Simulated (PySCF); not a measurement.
# C₆H₉O₃−: a tour of settings, part 2 of 2

PySCF 2.14.0. Atoms count from 0.

## (5) J couplings: PBE0/cc-pVDZ

The job: settings as JSON, then the geometry in Å.

```
{"job": {"kind": "j", "xc": "PBE0", "basis": "cc-pVDZ", "scf": {"conv": 1e-06}}, "charge": -1, "multiplicity": 1}
C      3.174571    -0.493034    -0.401945
C      1.731992    -0.182743     0.041248
O      1.482261    -0.207106     1.257604
C      0.862269     0.089494    -1.026979
C     -0.499268     0.400625    -0.999048
O     -1.167303     0.607704    -2.047110
C     -1.219322     0.508743     0.343627
C     -2.576883    -0.194378     0.278623
O     -3.401624     0.334111    -0.729106
H      3.564479     0.315970    -1.017422
H      3.809264    -0.616652     0.474078
H      3.192867    -1.411593    -0.987223
H      1.298279     0.046126    -2.019640
H     -0.598653     0.084661     1.129928
H     -1.382974     1.570562     0.554296
H     -3.114145    -0.089822     1.232153
H     -2.413711    -1.273123     0.102294
H     -2.750859     0.516772    -1.461795
```

Method: PBE0/cc-pVDZ indirect spin-spin coupling, non-relativistic, gas phase.

Log:

```text
final grid: 149224 points
cycle   1  E = -458.9917070178  dE =  1.369e+00  |g| = 1.208e+00  |ddm| = 7.834e+00
cycle   2  E = -458.3656361288  dE =  6.261e-01  |g| = 2.154e+00  |ddm| = 4.994e+00
cycle   3  E = -459.2558436427  dE = -8.902e-01  |g| = 3.525e-01  |ddm| = 3.388e+00
cycle   4  E = -459.2840046921  dE = -2.816e-02  |g| = 8.497e-02  |ddm| = 6.153e-01
cycle   5  E = -459.2851672194  dE = -1.163e-03  |g| = 3.607e-02  |ddm| = 1.422e-01
cycle   6  E = -459.2854467673  dE = -2.795e-04  |g| = 7.201e-03  |ddm| = 6.149e-02
cycle   7  E = -459.2854534687  dE = -6.701e-06  |g| = 4.317e-03  |ddm| = 1.409e-02
cycle   8  E = -459.2854571462  dE = -3.678e-06  |g| = 7.980e-04  |ddm| = 6.082e-03
cycle   9  E = -459.2854572801  dE = -1.339e-07  |g| = 2.761e-04  |ddm| = 1.748e-03
converged SCF energy = -459.2854572801

Indirect spin-spin couplings (Hz)
  i      j    bonds     total        FC       PSO       DSO        SD
  0 C    9 H    1    127.367   125.670     0.978     0.718         -
  0 C   10 H    1    129.695   128.124     0.855     0.717         -
  0 C   11 H    1    127.214   125.497     0.999     0.719         -
  0 C   12 H    3      1.926     1.842    -0.110     0.194         -
  1 C    9 H    2     -2.874    -2.804    -0.125     0.054         -
  1 C   10 H    2     -3.740    -3.559    -0.184     0.004         -
  1 C   11 H    2     -3.289    -3.272    -0.081     0.065         -
  1 C   12 H    2      2.251     3.254    -0.967    -0.037         -
  2 O    9 H    3     -1.078    -1.529     0.209     0.241         -
  2 O   10 H    3     -0.731    -1.046     0.340    -0.025         -
  2 O   11 H    3     -0.834    -1.208     0.157     0.217         -
  2 O   12 H    3      0.122    -1.314     1.122     0.313         -
  2 O   13 H    5      1.796     1.658     0.543    -0.404         -
  3 C    9 H    3      0.713     0.695    -0.092     0.111         -
  3 C   10 H    3      2.905     3.072     0.237    -0.404         -
  3 C   11 H    3      0.647     0.651    -0.068     0.065         -
  3 C   12 H    1    138.009   135.736     1.073     1.200         -
  3 C   13 H    3     -0.044     0.030    -0.319     0.244         -
  3 C   14 H    3      0.862     0.923     0.084    -0.145         -
  3 C   15 H    4      1.026     1.086     0.211    -0.271         -
  4 C    9 H    4     -0.322    -0.309     0.100    -0.113         -
  4 C   10 H    4      1.062     1.130     0.182    -0.250         -
  4 C   11 H    4     -0.434    -0.412     0.097    -0.119         -
  4 C   12 H    2     -1.768    -0.638    -1.103    -0.027         -
  4 C   13 H    2     -2.209    -1.942    -0.488     0.222         -
  4 C   14 H    2     -3.880    -4.006    -0.085     0.211         -
  4 C   15 H    3      6.195     6.317     0.194    -0.317         -
  4 C   16 H    3      2.109     1.976    -0.101     0.235         -
  4 C   17 H    4     -0.340    -0.010    -0.829     0.498         -
  5 O    9 H    5     -0.287    -0.299    -0.054     0.066         -
  5 O   11 H    5     -0.373    -0.394    -0.051     0.072         -
  5 O   12 H    3      0.030    -0.798     0.861    -0.034         -
  5 O   13 H    3     -1.157    -1.829     0.404     0.268         -
  5 O   14 H    3     -0.758    -0.785    -0.036     0.064         -
  5 O   15 H    4     -0.248    -0.309    -0.158     0.219         -
  5 O   17 H    5      5.287     5.203     0.805    -0.721         -
  6 C   12 H    3      3.867     4.044     0.208    -0.385         -
  6 C   13 H    1    139.393   137.996     0.271     1.126         -
  6 C   14 H    1    137.397   135.455     0.826     1.117         -
  6 C   15 H    2     -1.056    -0.995    -0.016    -0.045         -
  6 C   16 H    2      0.882     0.866    -0.003     0.019         -
  6 C   17 H    3      4.317     4.224    -0.296     0.390         -
  7 C   13 H    2      0.371     0.290     0.049     0.032         -
  7 C   14 H    2     -4.369    -4.376    -0.011     0.018         -
  7 C   15 H    1    138.538   137.449     0.050     1.039         -
  7 C   16 H    1    136.965   135.898    -0.016     1.082         -
  7 C   17 H    2     -2.519    -2.590     0.192    -0.121         -
  8 O   13 H    3     -2.115    -2.282    -0.078     0.245         -
  8 O   14 H    3     -0.719    -0.524    -0.196     0.001         -
  8 O   15 H    2     -8.389    -7.702    -0.787     0.101         -
  8 O   16 H    2     -4.774    -4.181    -0.719     0.126         -
  8 O   17 H    1    -69.679   -62.785    -6.354    -0.539         -
  9 H   10 H    2    -10.348    -9.930     2.135    -2.553         -
  9 H   11 H    2    -13.059   -12.709     2.127    -2.477         -
  9 H   12 H    4      0.408    -0.075    -0.873     1.356         -
  9 H   13 H    6     -0.276    -0.016     0.511    -0.771         -
  9 H   15 H    7     -0.232    -0.018     0.501    -0.716         -
  9 H   16 H    7     -0.169     0.001     0.403    -0.573         -
 10 H   11 H    2    -10.917   -10.515     2.130    -2.531         -
 10 H   12 H    4      0.965     1.430     1.087    -1.552         -
 10 H   13 H    6     -0.250    -0.037     0.385    -0.598         -
 10 H   14 H    6     -0.253    -0.022     0.509    -0.740         -
 10 H   17 H    8     -0.206    -0.001     0.433    -0.638         -
 11 H   12 H    4      0.222    -0.155    -0.632     1.010         -
 11 H   13 H    6     -0.216    -0.008     0.383    -0.591         -
 12 H   14 H    4     -1.030    -0.549     0.960    -1.441         -
 12 H   16 H    5     -0.163     0.045     0.435    -0.643         -
 12 H   17 H    6     -0.189     0.007     0.354    -0.549         -
 13 H   14 H    2    -12.253   -12.113     1.392    -1.532         -
 13 H   15 H    3      1.436     1.325     0.144    -0.033         -
 13 H   16 H    3      0.842     0.624     0.024     0.195         -
 13 H   17 H    4     -0.954    -0.451     1.025    -1.528         -
 14 H   15 H    3      3.416     3.353     0.165    -0.102         -
 14 H   16 H    3      8.153     8.998     1.722    -2.566         -
 14 H   17 H    4     -0.211    -0.358    -0.479     0.627         -
 15 H   16 H    2     -7.560    -7.191     1.436    -1.805         -
 15 H   17 H    3      6.196     7.368     2.591    -3.763         -
 16 H   17 H    3     -0.921    -0.623     0.595    -0.893         -
```

Run time: 26 s. Hardware: 1 thread of Intel Xeon Platinum 8488C, shared host; peak memory 0.87 GiB.

The basis is not made for couplings: without tight functions at the nuclei these values are rough.

Beyond four bonds or across contacts, the largest of 1 Hz or more: O5–H17 5.3 Hz, O2–H13 1.8 Hz.

A choice of the couplings up to four bonds, sorted by the number of bonds, with means over like pairs; isotopes 13C, 1H, 17O:

| pair | bonds | J (Hz) | Fermi contact (Hz) | dihedral (°) |
| --- | --- | --- | --- | --- |
| C6–H13 | 1 | 138.4 | 136.7 | – |
| C3–H12 | 1 | 138.0 | 135.7 | – |
| C7–H15 | 1 | 137.8 | 136.7 | – |
| C0–H9 | 1 | 128.1 | 126.4 | – |
| O8–H17 | 1 | -69.7 | -62.8 | – |
| H13–H14 | 2 | -12.3 | -12.1 | – |
| H9–H10 | 2 | -11.4 | -11.1 | – |
| H15–H16 | 2 | -7.6 | -7.2 | – |
| O8–H15 | 2 | -6.6 | -5.9 | – |
| C1–H9 | 2 | -3.3 | -3.2 | – |
| C4–H13 | 2 | -3.0 | -3.0 | – |
| C7–H17 | 2 | -2.5 | -2.6 | – |
| C1–H12 | 2 | 2.3 | 3.3 | – |
| C7–H13 | 2 | -2.0 | -2.0 | – |
| H13–H15 | 3 | 4.8 | 5.2 | – |
| C6–H17 | 3 | 4.3 | 4.2 | 38 |
| C4–H15 | 3 | 4.2 | 4.1 | – |
| C6–H12 | 3 | 3.9 | 4.0 | -179 |
| H15–H17 | 3 | 2.6 | 3.4 | – |
| H13–H16 | 3 | 2.1 | 2.0 | -58 |
| C0–H12 | 3 | 1.9 | 1.8 | 0 |
| C3–H9 | 3 | 1.4 | 1.5 | – |
| O8–H13 | 3 | -1.4 | -1.4 | – |

Where two rows join the same classes of atoms, they are different kinds of pair (such as cis and trans), each a mean over its own pairs alone.

Means hide unlike values in this fixed geometry: C7–H13 from -4.4 to 0.4 Hz; H13–H15 from 1.4 to 8.2 Hz; C4–H15 from 2.1 to 6.2 Hz. They hold only if the pairs exchange fast.

The spin-dipole term was not solved, so all couplings lack that part.

The response was solved for the nuclei of H alone, so couplings that need other nuclei can be missing.

Quadrupole couplings from the field gradients of the same density:

| atom | isotope | eQq/h (MHz) | η |
| --- | --- | --- | --- |
| O8 | 17O | 10.2 | 0.94 |
| O2 | 17O | 9.354 | 0.24 |
| O5 | 17O | 8.375 | 0.46 |

Shifts (PBE0/pcSseg-1, unscaled) and these couplings together give the proton spectrum at 600 MHz below.

¹H NMR δ 8.31 (br s, 1H), 4.76 (s, 1H), 3.86 (t, J = 4.0 Hz, 2H), 3.10 (t, J = 4.0 Hz, 2H), 1.63 (s, 3H). The letters are first-order; like nuclei with unlike couplings give more lines.

## (6) Indirect couplings: PBE0/cc-pVDZ

Settings changed since step 5:

```diff
@@ -1,2 +1,2 @@
-{"job": {"kind": "j", "xc": "PBE0", "basis": "cc-pVDZ", "scf": {"conv": 1e-06}}, "charge": -1, "multiplicity": 1}
+{"job": {"kind": "j", "xc": "PBE0", "basis": "cc-pVDZ", "scf": {"guess": "atom", "aux": "def2-universal-jkfit"}}, "charge": -1, "multiplicity": 1}
 C      3.174571    -0.493034    -0.401945
```

Method: PBE0/cc-pVDZ indirect spin-spin coupling, non-relativistic, gas phase.

Log:

```text
final grid: 149224 points
cycle   1  E = -458.8376639018  dE =  2.517e+00  |g| = 1.386e+00  |ddm| = 9.081e+00
cycle   2  E = -458.7226770716  dE =  1.150e-01  |g| = 1.625e+00  |ddm| = 5.845e+00
cycle   3  E = -459.2561689416  dE = -5.335e-01  |g| = 3.675e-01  |ddm| = 3.306e+00
cycle   4  E = -459.2846706624  dE = -2.850e-02  |g| = 6.190e-02  |ddm| = 5.628e-01
cycle   5  E = -459.2853478047  dE = -6.771e-04  |g| = 2.643e-02  |ddm| = 1.056e-01
cycle   6  E = -459.2854777486  dE = -1.299e-04  |g| = 7.263e-03  |ddm| = 4.377e-02
cycle   7  E = -459.2854864610  dE = -8.712e-06  |g| = 3.412e-03  |ddm| = 1.354e-02
cycle   8  E = -459.2854887171  dE = -2.256e-06  |g| = 7.431e-04  |ddm| = 4.947e-03
cycle   9  E = -459.2854888326  dE = -1.155e-07  |g| = 1.919e-04  |ddm| = 1.517e-03
cycle  10  E = -459.2854888415  dE = -8.894e-09  |g| = 5.853e-05  |ddm| = 4.216e-04
cycle  11  E = -459.2854888423  dE = -7.871e-10  |g| = 2.523e-05  |ddm| = 1.388e-04
converged SCF energy = -459.2854888423

Indirect spin-spin couplings (Hz)
  i      j    bonds     total        FC       PSO       DSO        SD
  0 C    9 H    1    127.365   125.668     0.979     0.718         -
  0 C   10 H    1    129.693   128.122     0.855     0.717         -
  0 C   11 H    1    127.212   125.495     0.999     0.719         -
  0 C   12 H    3      1.926     1.842    -0.110     0.194         -
  1 C    9 H    2     -2.875    -2.804    -0.125     0.054         -
  1 C   10 H    2     -3.740    -3.560    -0.184     0.004         -
  1 C   11 H    2     -3.289    -3.272    -0.081     0.065         -
  1 C   12 H    2      2.251     3.254    -0.967    -0.037         -
  2 O    9 H    3     -1.078    -1.529     0.209     0.241         -
  2 O   10 H    3     -0.731    -1.046     0.340    -0.025         -
  2 O   11 H    3     -0.834    -1.208     0.157     0.217         -
  2 O   12 H    3      0.121    -1.314     1.122     0.313         -
  2 O   13 H    5      1.796     1.658     0.543    -0.404         -
  3 C    9 H    3      0.713     0.694    -0.092     0.111         -
  3 C   10 H    3      2.905     3.072     0.237    -0.404         -
  3 C   11 H    3      0.647     0.650    -0.068     0.065         -
  3 C   12 H    1    138.009   135.735     1.073     1.200         -
  3 C   13 H    3     -0.044     0.030    -0.319     0.244         -
  3 C   14 H    3      0.863     0.924     0.084    -0.145         -
  3 C   15 H    4      1.026     1.086     0.211    -0.271         -
  4 C    9 H    4     -0.322    -0.309     0.100    -0.113         -
  4 C   10 H    4      1.062     1.130     0.182    -0.250         -
  4 C   11 H    4     -0.434    -0.412     0.097    -0.119         -
  4 C   12 H    2     -1.768    -0.638    -1.103    -0.027         -
  4 C   13 H    2     -2.209    -1.942    -0.488     0.222         -
  4 C   14 H    2     -3.880    -4.006    -0.085     0.211         -
  4 C   15 H    3      6.195     6.317     0.194    -0.317         -
  4 C   16 H    3      2.109     1.976    -0.101     0.235         -
  4 C   17 H    4     -0.340    -0.010    -0.829     0.498         -
  5 O    9 H    5     -0.287    -0.299    -0.054     0.066         -
  5 O   11 H    5     -0.372    -0.393    -0.051     0.072         -
  5 O   12 H    3      0.030    -0.797     0.861    -0.034         -
  5 O   13 H    3     -1.157    -1.829     0.404     0.268         -
  5 O   14 H    3     -0.757    -0.785    -0.036     0.064         -
  5 O   15 H    4     -0.248    -0.309    -0.158     0.219         -
  5 O   17 H    5      5.287     5.203     0.805    -0.721         -
  6 C   12 H    3      3.867     4.045     0.208    -0.385         -
  6 C   13 H    1    139.394   137.997     0.271     1.126         -
  6 C   14 H    1    137.398   135.455     0.826     1.117         -
  6 C   15 H    2     -1.056    -0.995    -0.016    -0.045         -
  6 C   16 H    2      0.882     0.866    -0.003     0.019         -
  6 C   17 H    3      4.317     4.224    -0.296     0.390         -
  7 C   13 H    2      0.370     0.289     0.049     0.032         -
  7 C   14 H    2     -4.368    -4.376    -0.011     0.018         -
  7 C   15 H    1    138.536   137.447     0.050     1.039         -
  7 C   16 H    1    136.965   135.898    -0.015     1.082         -
  7 C   17 H    2     -2.519    -2.590     0.192    -0.121         -
  8 O   13 H    3     -2.115    -2.282    -0.078     0.245         -
  8 O   14 H    3     -0.719    -0.524    -0.196     0.001         -
  8 O   15 H    2     -8.388    -7.702    -0.787     0.101         -
  8 O   16 H    2     -4.774    -4.181    -0.719     0.126         -
  8 O   17 H    1    -69.677   -62.783    -6.355    -0.539         -
  9 H   10 H    2    -10.348    -9.930     2.135    -2.553         -
  9 H   11 H    2    -13.058   -12.708     2.127    -2.477         -
  9 H   12 H    4      0.408    -0.075    -0.873     1.356         -
  9 H   13 H    6     -0.276    -0.016     0.511    -0.771         -
  9 H   15 H    7     -0.232    -0.018     0.501    -0.716         -
  9 H   16 H    7     -0.169     0.001     0.403    -0.573         -
 10 H   11 H    2    -10.916   -10.515     2.130    -2.531         -
 10 H   12 H    4      0.965     1.430     1.087    -1.552         -
 10 H   13 H    6     -0.249    -0.037     0.385    -0.598         -
 10 H   14 H    6     -0.253    -0.022     0.509    -0.740         -
 10 H   17 H    8     -0.206    -0.001     0.433    -0.638         -
 11 H   12 H    4      0.223    -0.155    -0.632     1.010         -
 11 H   13 H    6     -0.216    -0.008     0.383    -0.591         -
 12 H   14 H    4     -1.030    -0.549     0.960    -1.441         -
 12 H   16 H    5     -0.163     0.045     0.435    -0.643         -
 12 H   17 H    6     -0.189     0.007     0.354    -0.549         -
 13 H   14 H    2    -12.253   -12.113     1.392    -1.532         -
 13 H   15 H    3      1.436     1.325     0.144    -0.033         -
 13 H   16 H    3      0.842     0.624     0.024     0.195         -
 13 H   17 H    4     -0.954    -0.451     1.025    -1.528         -
 14 H   15 H    3      3.416     3.353     0.165    -0.102         -
 14 H   16 H    3      8.154     8.998     1.722    -2.566         -
 14 H   17 H    4     -0.210    -0.358    -0.479     0.627         -
 15 H   16 H    2     -7.560    -7.191     1.436    -1.805         -
 15 H   17 H    3      6.196     7.369     2.591    -3.763         -
 16 H   17 H    3     -0.921    -0.623     0.595    -0.893         -
```

Wall time 28 s (1 thread of Intel Xeon Platinum 8488C, shared host); peak memory 0.9 GiB.

The basis is not made for couplings: without tight functions at the nuclei these values are rough.

Key values: J(C6,H13) 138.4 Hz, J(C3,H12) 138.0 Hz, J(C7,H15) 137.8 Hz (means over like pairs).

## (7) Outcome

This closing draws on all 2 parts.

| quantity | value |
| --- | --- |
| ¹³C shifts against TMS (PBE0/pcSseg-1) | 198.3, 187.6, 97.3, 68.7, 37.7, 33.2 ppm |
| ¹H shifts against TMS (PBE0/pcSseg-1, means over atoms taken as alike) | 8.31, 4.76, 3.86, 3.10, 1.63 ppm |
| ¹⁷O shifts against H2O (PBE0/pcSseg-1) | 465.4, 406.1, 34.1 ppm |
| lowest singlet (PBE0/def2-SVPD) | 4.34 eV (285 nm), f = 0.001 |
| brightest single state of those computed | state 4, 4.88 eV, f = 0.277 |
| lowest triplet | 3.18 eV |
| largest coupling of the table (PBE0/cc-pVDZ) | ¹J(C,H) C6–H13, 138.4 Hz (mean over like pairs) |
| property runs in this session | 5, of which 1 failed and 0 gave unsound results |

Single values in the summary come from the first sound run of each kind (PBE0/pcSseg-1; PBE0/def2-SVPD; PBE0/cc-pVDZ), which need not be the best level. At PBE0/pcSseg-1: The largest span, 858 ppm, is at O2, where the paramagnetic term is -537 ppm. The first singlet state (HOMO−1→LUMO 0.93) lies at 4.34 eV and is weak; of the 6 states computed, the strongest absorption comes from state 4 at 4.88 eV. The lowest triplet lies 1.16 eV below the lowest singlet (triplets in Tamm-Dancoff, singlets in full TDDFT). The lowest singlet lies above −ε(HOMO); no detachment energy was computed, so the anion's states may not be bound. Of the pairs tabulated at PBE0/cc-pVDZ, C6–H13 (mean over like pairs) couples most strongly (138.4 Hz; Fermi contact 136.7 Hz). Couplings across rotatable bonds belong to this one conformer; where others are populated, the observed values are averages, and the simulated multiplets take (2 J gauche + J anti)/3 across rotating chain bonds. Couplings from bases without tight functions are rough.
